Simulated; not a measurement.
This script makes vertical energies of changing the electron count of C₃H₆OSi, SMILES C=C1OC[SiH2]1 with the program, Python API.

Script `run_ip.py`:
```python
# -*- coding: utf-8 -*-
"""Vertical ionisation energy and electron affinity of C3H6OSi."""

import dft as az


def single_point(molecule, charge=0, unpaired=0):
    calc = molecule.calculation().basis(gaussian="def2-SVPD").functional("cam_b3lyp")
    if charge:
        calc = calc.charge(charge)
    if unpaired:
        calc = calc.spin("collinear", total=unpaired)
    report = calc.run(threads=1, pin="off").report
    if report["published_state_doubts"]:
        print("  doubts:", report["published_state_doubts"])
    return report["free_energy_ev"]

geometry_ang = [
    ("C", [-1.1748, -0.8303, -1.3783]),
    ("C", [-0.4849, -0.4203, -0.3392]),
    ("O", [-0.5197, -0.8489, 0.8657]),
    ("C", [0.5312, 0.1011, 1.4929]),
    ("Si", [0.8871, 0.8236, -0.1572]),
    ("H", [-1.9741, -1.5436, -1.2729]),
    ("H", [-1.0677, -0.3262, -2.3609]),
    ("H", [-0.0153, 0.7647, 2.2005]),
    ("H", [1.2628, -0.4263, 2.0575]),
    ("H", [0.4584, 2.2377, -0.3514]),
    ("H", [2.1623, 0.4113, -0.7363]),
]
system = az.Crystal.molecule()
for symbol, xyz in geometry_ang:
    system = system.atom(symbol, xyz)

# total-energy differences at one geometry
parent = single_point(system, 0, 0)
cation = single_point(system, 1, 1)
print(f"E(N)   = {parent:.5f} eV")
print(f"E(N-1) = {cation:.5f} eV  (1 unpaired)")
print(f"vertical ionisation energy {cation - parent:.3f} eV")
anion = single_point(system, -1, 1)
print(f"E(N+1) = {anion:.5f} eV  (1 unpaired)")
print(f"vertical electron affinity {parent - anion:.3f} eV" + ("" if anion < parent else " (unbound in this basis)"))
print(f"fundamental gap IP - EA = {cation + anion - 2 * parent:.3f} eV")
```

What does it cost to change the electron count at this fixed geometry?

At this unrelaxed geometry removing an electron costs 8.41 eV and an added one is unbound in this basis (by 1.12 eV).

The output:

```console
$ python run_ip.py
E(N)   = -13122.52215 eV
E(N-1) = -13114.11019 eV  (1 unpaired)
vertical ionisation energy 8.412 eV
E(N+1) = -13121.39923 eV  (1 unpaired)
vertical electron affinity -1.123 eV (unbound in this basis)
fundamental gap IP - EA = 9.535 eV
```

Caveats:
- Total energies depend on the basis set; only differences at equal settings carry meaning.
- The geometry is a force-field or estimated start, not a minimum of this method, and the basis set is short of its limit. All parts are taken at fixed geometry, without zero-point energy. At an unrelaxed start these energies can be a whole eV from those at the minimum, and a small affinity can change sign.
- A negative electron affinity means that the anion is unbound here; its size hangs on the basis and tends to about zero as the basis grows, and so does its part in any gap built on it.
- Wall time of the script: 53 s on 1 thread of Arm Neoverse V1, with other jobs on the host, peak memory 0.61 GiB.

(A comment or docstring line of the script was reworded after the run, the code is as it ran; lines on the test bed's own set-up are left out of the output.)
